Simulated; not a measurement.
Working through energies of removing a hydrogen of C₂H₄ClNTe, SMILES NC([TeH])=CCl

Computed with an electronic-structure code through its Python package.

The cells in order, each with its output:

```python
import dft
```

```python
def single_point(molecule, charge=0, unpaired=0):
    calc = molecule.calculation().basis(gaussian="def2-SVPD").functional("HF")
    if charge:
        calc = calc.charge(charge)
    if unpaired:
        calc = calc.spin("collinear", total=unpaired)
    return calc.run().report["free_energy_ev"]

GEOMETRY = """
N     0.56030    1.08830    0.53320
C     0.18880   -0.16270   -0.00150
Te    0.53450   -1.86610    1.18580
C    -0.26050   -0.31600   -1.22000
Cl   -0.68840    1.00360   -2.31800
H     0.35070    2.02650   -0.02140
H     0.94790    1.21780    1.48190
H    -0.98920   -1.72880    1.86650
H    -0.55560   -1.30880   -1.52360
"""
```

```python
def without(molecule, index):
    rest = dft.Crystal.molecule()
    for i, site in enumerate(molecule.cartesian_sites):
        if i != index:
            rest = rest.atom(site.symbol, site.position_ang)
    return rest
```

```python
molecule = dft.Crystal.molecule()
for line in GEOMETRY.strip().splitlines():
    symbol, *xyz = line.split()
    molecule = molecule.atom(symbol, [float(v) for v in xyz])
```

```python
whole = single_point(molecule, 0)
hydrogen = single_point(dft.Crystal.molecule().atom("H", (0, 0, 0)), 0, 1)
print(f"E(molecule) = {whole:.5f} eV, E(H) = {hydrogen:.5f} eV")
for index in [6, 7, 8]:
    radical = single_point(without(molecule, index), 0, 1)
    print(f"H{index}: homolysis {23.060548 * (radical + hydrogen - whole):.1f} kcal/mol")
```

    E(molecule) = -23366.82949 eV, E(H) = -13.58606 eV
    H6: homolysis 74.5 kcal/mol
    H7: homolysis 44.7 kcal/mol
    H8: homolysis 92.4 kcal/mol

What to keep in mind:
- Total energies depend on the basis set; only differences at equal settings carry meaning.
- The geometry is a force-field or estimated start, not a minimum of this method, and the basis set is short of its limit. All parts are taken at fixed geometry, without zero-point energy.
- def2 sets replace the cores of elements past krypton by effective core potentials.
- The expectation value of S² is noticeably off S(S+1) in at least one run, so that state is spin-contaminated.
- Hartree-Fock leaves correlation out, so bond, atomisation and ionisation energies come out well too low.
- The spin-orbit lowering of heavy atoms is left out.
- Timing: 60 s on 1 thread of Arm Neoverse V1 (shared host), peak memory 0.66 GiB.
